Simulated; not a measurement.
# ClH2InO2: molecular dynamics, part 2 of 2

Purpose: to follow the molecule's vibrations and see whether its bonds hold. The start is relaxed first. Runs: 150 steps of 1 fs under a Nosé-Hoover thermostat at 1500 K; 150 steps of 0.5 fs at constant energy, with velocities drawn for 500 K.

RKS PBE-D4/def2-SVP. Earlier steps stand in the parts before.

**6. Frames from the trajectory**

Extended XYZ, with forces in eV/Å:

```xyz
6
time_fs=19.0 T=1098 dE=0.2148
In    0.005   -0.168   -0.003    1.239    0.370   -1.119
O    -0.117    0.026    1.956   -0.264   -0.263    1.159
H    -0.938   -0.386    2.326    0.450    0.306   -0.341
Cl    2.124    0.216   -1.196   -0.998   -0.201    0.644
O    -1.651   -0.229   -1.128    0.276    0.815   -0.424
H    -2.058   -1.075   -0.956   -0.703   -1.027    0.081
6
time_fs=38.0 T=1162 dE=0.2108
In    0.044   -0.199   -0.010   -0.384    0.753    0.199
O    -0.252    0.121    2.039   -0.410   -0.680   -1.055
H    -1.155   -0.285    2.171    0.673    0.387   -0.009
Cl    2.109    0.238   -1.222   -0.723   -0.275    0.490
O    -1.771   -0.182   -1.032    0.528    0.934    2.695
H    -1.652   -0.614   -1.851    0.317   -1.119   -2.321
6
time_fs=56.0 T=1288 dE=0.1653
In    0.074   -0.212   -0.013   -0.962    0.516    0.408
O    -0.327    0.146    1.950   -0.261   -0.269    0.083
H    -1.305    0.055    2.113    0.758   -0.001   -0.374
Cl    2.032    0.236   -1.204    0.237   -0.101   -0.004
O    -1.734   -0.196   -0.974    0.217   -0.614    0.698
H    -1.624    0.454   -1.675    0.010    0.469   -0.810
6
time_fs=75.0 T=694 dE=0.5245
In    0.086   -0.210   -0.007    0.069    0.058   -0.662
O    -0.349    0.138    1.862   -0.778    0.284    1.361
H    -1.327    0.277    1.754    0.447   -0.153    0.464
Cl    1.970    0.222   -1.188    1.134   -0.032   -0.536
O    -1.631   -0.191   -1.004    0.951   -2.719   -1.611
H    -2.107    0.544   -0.721   -1.823    2.562    0.985
6
time_fs=94.0 T=1102 dE=0.3808
In    0.091   -0.200   -0.012   -1.952    0.593    0.851
O    -0.396    0.147    1.990    0.985   -0.229   -0.555
H    -1.347    0.225    2.190   -0.175   -0.108   -0.436
Cl    2.010    0.203   -1.215    0.547   -0.050   -0.132
O    -1.692   -0.171   -1.076    3.018    0.446   -1.956
H    -2.329   -0.356   -0.435   -2.423   -0.652    2.227
6
time_fs=112.0 T=1351 dE=0.3513
In    0.055   -0.178    0.000    0.169    0.589   -0.068
O    -0.330    0.119    2.035    0.265   -0.353   -1.382
H    -1.277   -0.086    1.875   -0.293    0.122    0.637
Cl    2.100    0.180   -1.256   -0.675   -0.214    0.528
O    -1.729   -0.186   -1.040    1.114    2.477    1.319
H    -1.923   -1.041   -1.343   -0.579   -2.620   -1.035
6
time_fs=131.0 T=1794 dE=0.2795
In    0.013   -0.136    0.015    1.251    0.080   -1.685
O    -0.215    0.026    1.916    1.286    0.372    1.522
H    -1.040   -0.123    2.376   -0.958   -0.228    0.003
Cl    2.141    0.133   -1.254   -1.171   -0.160    0.795
O    -1.676   -0.347   -1.028   -0.702   -0.520    1.693
H    -1.427   -0.109   -1.900    0.295    0.456   -2.328
6
time_fs=150.0 T=2099 dE=0.3156
In    0.000   -0.081   -0.009    0.743   -0.350   -0.087
O    -0.020   -0.053    2.068    0.457    0.205   -1.332
H    -0.958   -0.281    2.101   -0.824   -0.230    0.767
Cl    2.079    0.064   -1.176   -0.353    0.017    0.269
O    -1.604   -0.514   -1.231    2.211   -1.453   -0.266
H    -2.163    0.146   -0.884   -2.234    1.812    0.649
```

Reading of run 1. The conserved energy strays from its start by at most 4.27 meV/atom, 4.2 % of the mean kinetic energy, fair for a step of 1 fs. No bond forms or breaks.

**7. Run 2**

150 steps of 0.5 fs at constant energy, with velocities drawn for 500 K, from the relaxed start.

Input file input.yaml:

```yaml
crystal:
  periodic: [false, false, false]
  atoms:
    - { symbol: In, position_ang: [-0.00068, -0.125705, -0.02345] }
    - { symbol: O, position_ang: [0.055264, -0.08759, 1.992842] }
    - { symbol: H, position_ang: [-0.845462, -0.221379, 2.34967] }
    - { symbol: Cl, position_ang: [2.053373, 0.177053, -1.113499] }
    - { symbol: O, position_ang: [-1.606512, -0.377005, -1.218553] }
    - { symbol: H, position_ang: [-2.408783, -0.493475, -0.67141] }
basis:
  gaussian: { orbitals: def2-SVP }
hamiltonian:
  xc: pbe
  dispersion: d4
md:
  timestep: 0.5
  n_steps: 150
  ensemble: nve
  temperature: 500.0
  initial_velocities: maxwell_boltzmann
  seed: 25031
```

Started as:

```
$ dft run input.yaml --threads 1 --pin off --max-ram 2048MiB --backend cpu --events-out ev --progress --plain --runs-dir out
```

Output (excerpt; [...] marks lines left out):

```text
Warning: RAYON_NUM_THREADS=1 ignored (pool sized by the plan → 1); use --threads N
[...]
Functional definition: PBE
[...]
913 factors; their error is unknown
[...]
mean field -21808.28028250 eV, -801.4395181984 hartree, gradient 5.7e-5 eV, S^2 0.000000; 0 other end points of the search recorded, 0 dependent functions left out
[...]
reference -21808.28032863 eV, -801.4395198939 hartree; 28, 28 occupied and 54, 54 virtual orbitals, 913 factors
md step     0: t =     0.00 fs  T =   500.0 K  F+E_penalty+E_count = -21808.39235610 eV  E_kin = 0.258520 eV  conserved = -21808.13383610 eV  (26 SCF iters)
[...]
md step    19: t =     9.50 fs  T =   248.1 K  F+E_penalty+E_count = -21808.26191758 eV  E_kin = 0.128262 eV  conserved = -21808.13365576 eV  (28 SCF iters)
[...]
md step    38: t =    19.00 fs  T =   292.0 K  F+E_penalty+E_count = -21808.28444427 eV  E_kin = 0.151001 eV  conserved = -21808.13344304 eV  (27 SCF iters)
[...]
md step    57: t =    28.50 fs  T =   292.1 K  F+E_penalty+E_count = -21808.28423223 eV  E_kin = 0.151030 eV  conserved = -21808.13320252 eV  (28 SCF iters)
[...]
md step    76: t =    38.00 fs  T =   153.8 K  F+E_penalty+E_count = -21808.21256410 eV  E_kin = 0.079519 eV  conserved = -21808.13304479 eV  (30 SCF iters)
md step    77: t =    38.50 fs  T =   148.0 K  F+E_penalty+E_count = -21808.20950468 eV  E_kin = 0.076535 eV  conserved = -21808.13296929 eV  (29 SCF iters)
```

**8. The output, continued: dynamics from the start**

The log, continued (excerpt; [...] marks lines left out):

```text
md step    78: t =    39.00 fs  T =   153.4 K  F+E_penalty+E_count = -21808.21235356 eV  E_kin = 0.079316 eV  conserved = -21808.13303738 eV  (29 SCF iters)
[...]
md step    96: t =    48.00 fs  T =   105.3 K  F+E_penalty+E_count = -21808.18744028 eV  E_kin = 0.054445 eV  conserved = -21808.13299531 eV  (29 SCF iters)
[...]
md step   114: t =    57.00 fs  T =   219.9 K  F+E_penalty+E_count = -21808.24674176 eV  E_kin = 0.113704 eV  conserved = -21808.13303786 eV  (30 SCF iters, 3 dispersion substeps)
[...]
md step   132: t =    66.00 fs  T =   174.6 K  F+E_penalty+E_count = -21808.22331863 eV  E_kin = 0.090269 eV  conserved = -21808.13304973 eV  (30 SCF iters)
[...]
md step   149: t =    74.50 fs  T =    71.9 K  F+E_penalty+E_count = -21808.17011688 eV  E_kin = 0.037201 eV  conserved = -21808.13291615 eV  (29 SCF iters)
[...]
md step   150: t =    75.00 fs  T =    87.9 K  F+E_penalty+E_count = -21808.17839776 eV  E_kin = 0.045439 eV  conserved = -21808.13295893 eV  (27 SCF iters)
Total energy: -21808.17844691 eV, -801.4357758099 hartree
Atom 0 at    -0.030152    -0.073198    -0.012340 Å, force     0.288561    -0.292957    -2.011592 eV/Å
Atom 1 at     0.188718    -0.225158     1.906460 Å, force    -1.211269     0.436996     1.969543 eV/Å
Atom 2 at    -0.713793     0.058316     2.243494 Å, force     1.034980    -0.399233     0.134519 eV/Å
Atom 3 at     2.057890     0.122465    -1.084737 Å, force     0.018527     0.122465    -0.084488 eV/Å
Atom 4 at    -1.566472    -0.466534    -1.256049 Å, force    -0.677853    -0.741159     0.343813 eV/Å
Atom 5 at    -2.095900    -1.229783    -0.876114 Å, force     0.547054     0.873888    -0.351796 eV/Å
Dipole moment:    -0.701230    -0.055538     0.392644 e Å
```

Wall time 2.2 min (1 thread of AMD EPYC 9R45 (Zen 5), shared host); peak memory 0.13 GiB.

**9. Frames and traces**

One step in 6; energies are changes from step 0:

| time (fs) | T (K) | potential energy change (meV/atom) | total energy change (meV/atom) |
| --- | --- | --- | --- |
| 0.0 | 500 | 0.0 | 0.00 |
| 3.0 | 402 | 8.5 | 0.13 |
| 6.0 | 344 | 13.6 | 0.08 |
| 9.0 | 265 | 20.2 | 0.02 |
| 12.0 | 161 | 29.3 | 0.14 |
| 15.0 | 191 | 26.8 | 0.11 |
| 18.0 | 288 | 18.3 | 0.01 |
| 21.0 | 316 | 16.0 | 0.12 |
| 24.0 | 378 | 10.6 | 0.08 |
| 27.0 | 367 | 11.5 | 0.01 |
| 30.0 | 244 | 22.2 | 0.13 |
| 33.0 | 195 | 26.4 | 0.10 |
| 36.0 | 203 | 25.6 | 0.01 |
| 39.0 | 153 | 30.0 | 0.13 |
| 42.0 | 176 | 28.0 | 0.08 |
| 45.0 | 174 | 28.1 | 0.02 |
| 48.0 | 105 | 34.2 | 0.14 |
| 51.0 | 139 | 31.2 | 0.09 |
| 54.0 | 208 | 25.2 | 0.01 |
| 57.0 | 220 | 24.3 | 0.13 |
| 60.0 | 286 | 18.5 | 0.07 |
| 63.0 | 298 | 17.4 | 0.00 |
| 66.0 | 175 | 28.2 | 0.13 |
| 69.0 | 110 | 33.7 | 0.08 |
| 72.0 | 90 | 35.4 | 0.03 |
| 75.0 | 88 | 35.7 | 0.15 |

time (fs), T (K) and a bar:
```
      0.0        500 ##############################
      3.5        406 #######################
      6.5        310 ################
     10.0        222 ##########
     13.0        191 ########
     16.5        211 #########
     19.5        287 ###############
     23.0        398 #######################
     26.0        367 #####################
     29.5        249 ############
     32.5        221 ##########
     36.0        203 #########
     39.0        153 #####
     42.5        158 ######
     45.5        167 ######
     49.0        137 ####
     52.0        125 ###
     55.5        207 #########
     58.5        291 ###############
     62.0        283 ###############
     65.0        206 #########
     68.5        140 ####
     71.5         79 
     75.0         88 #
```

**10. Snapshots as a file**

Positions (Å) and forces (eV/Å):

```xyz
6
time_fs=9.5 T=248 dE=0.1304
In   -0.007   -0.113   -0.012   -0.195   -0.127   -1.559
O     0.066   -0.114    1.916    0.333    0.035    1.925
H    -0.693   -0.255    2.516   -0.048    0.024   -0.455
Cl    2.059    0.163   -1.113   -0.148    0.027    0.096
O    -1.597   -0.388   -1.230   -0.225   -0.142    0.121
H    -2.345   -0.780   -0.722    0.283    0.183   -0.127
6
time_fs=19.0 T=292 dE=0.1079
In   -0.015   -0.102   -0.012    0.041   -0.130   -1.448
O     0.102   -0.137    1.925   -0.355   -0.119    1.990
H    -0.724   -0.295    2.453    0.544    0.159   -0.622
Cl    2.062    0.150   -1.110   -0.159    0.062    0.092
O    -1.589   -0.402   -1.241   -0.421   -0.417    0.299
H    -2.222   -1.009   -0.775    0.349    0.445   -0.309
6
time_fs=28.0 T=322 dE=0.0923
In   -0.022   -0.092   -0.021    0.552   -0.144    0.029
O     0.146   -0.159    2.005   -1.136   -0.122   -0.212
H    -0.809   -0.304    2.260    0.838    0.154    0.177
Cl    2.061    0.139   -1.105   -0.073    0.094    0.014
O    -1.584   -0.417   -1.250   -0.418   -0.470    0.250
H    -2.120   -1.155   -0.859    0.237    0.488   -0.258
6
time_fs=37.5 T=168 dE=0.1720
In   -0.025   -0.083   -0.030    0.459   -0.344    1.166
O     0.173   -0.182    2.071   -1.350    0.006   -1.189
H    -0.793   -0.275    2.327    0.981    0.110    0.041
Cl    2.058    0.130   -1.100    0.024    0.123   -0.034
O    -1.583   -0.435   -1.257   -0.527   -0.625    0.167
H    -2.072   -1.256   -0.970    0.412    0.730   -0.151
6
time_fs=47.0 T=110 dE=0.2022
In   -0.025   -0.076   -0.032   -0.091   -0.474    1.398
O     0.174   -0.201    2.064   -0.793    0.103   -0.565
H    -0.676   -0.218    2.597    0.764    0.064   -0.928
Cl    2.055    0.123   -1.095    0.080    0.132   -0.017
O    -1.587   -0.451   -1.267   -0.436   -0.733    0.226
H    -2.031   -1.313   -1.018    0.477    0.907   -0.113
6
time_fs=56.0 T=202 dE=0.1548
In   -0.026   -0.073   -0.024   -0.250   -0.371    0.481
O     0.176   -0.213    2.003   -0.572    0.150    0.300
H    -0.622   -0.126    2.600    0.626   -0.045   -0.981
Cl    2.055    0.120   -1.091    0.084    0.123   -0.023
O    -1.590   -0.460   -1.275   -0.228   -0.776    0.490
H    -1.985   -1.331   -0.972    0.340    0.920   -0.268
6
time_fs=65.5 T=185 dE=0.1637
In   -0.028   -0.072   -0.013   -0.021   -0.274   -1.571
O     0.188   -0.222    1.925   -1.161    0.344    1.695
H    -0.701   -0.002    2.340    1.062   -0.315   -0.270
Cl    2.056    0.120   -1.087    0.060    0.121   -0.073
O    -1.583   -0.465   -1.272   -0.270   -0.815    0.646
H    -1.994   -1.306   -0.906    0.329    0.938   -0.427
6
time_fs=75.0 T=88 dE=0.2140
In   -0.030   -0.073   -0.012    0.289   -0.293   -2.012
O     0.189   -0.225    1.907   -1.211    0.437    1.970
H    -0.714    0.058    2.244    1.035   -0.399    0.135
Cl    2.058    0.122   -1.085    0.018    0.122   -0.085
O    -1.567   -0.467   -1.256   -0.678   -0.741    0.344
H    -2.096   -1.230   -0.876    0.547    0.874   -0.352
```

On run 2: The temperature starts at 500 K and averages 173 K in the second half, where it ranges from 57 to 301 K. The total energy strays from its start by at most 0.16 meV/atom, 0.8 % of the mean kinetic energy, so a step of 0.5 fs is short enough over this time. The bonding pattern survives the run.

**11. Outcome**

The summary covers parts 1 to 2.

| quantity | value |
| --- | --- |
| relaxation of the start | 12 moves, 0.193 eV lower |
| run 1: length | 150 steps of 1 fs |
| run 1: temperature, first and last step | 1500 and 2099 K |
| run 1: temperature, second half | mean 1374 K, from 616 to 2316 K |
| run 1: potential energy, second half | +62 meV/atom from this run's first step |
| run 1: largest change of the conserved energy | 4.27 meV/atom |
| run 1: bonds formed or broken | 0 |
| run 2: length | 150 steps of 0.5 fs |
| run 2: temperature, first and last step | 500 and 88 K |
| run 2: temperature, second half | mean 173 K, from 57 to 301 K |
| run 2: potential energy, second half | +28 meV/atom from this run's first step |
| run 2: largest change of the total energy | 0.16 meV/atom |
| run 2: bonds formed or broken | 0 |

**Reading.** Mean temperatures of the second halves: 1374 K, 173 K. No bond formed or broke in any run. Averages from a run of 75 fs with 6 atoms are rough. The nuclei move classically, without zero-point motion, which matters most for hydrogen.
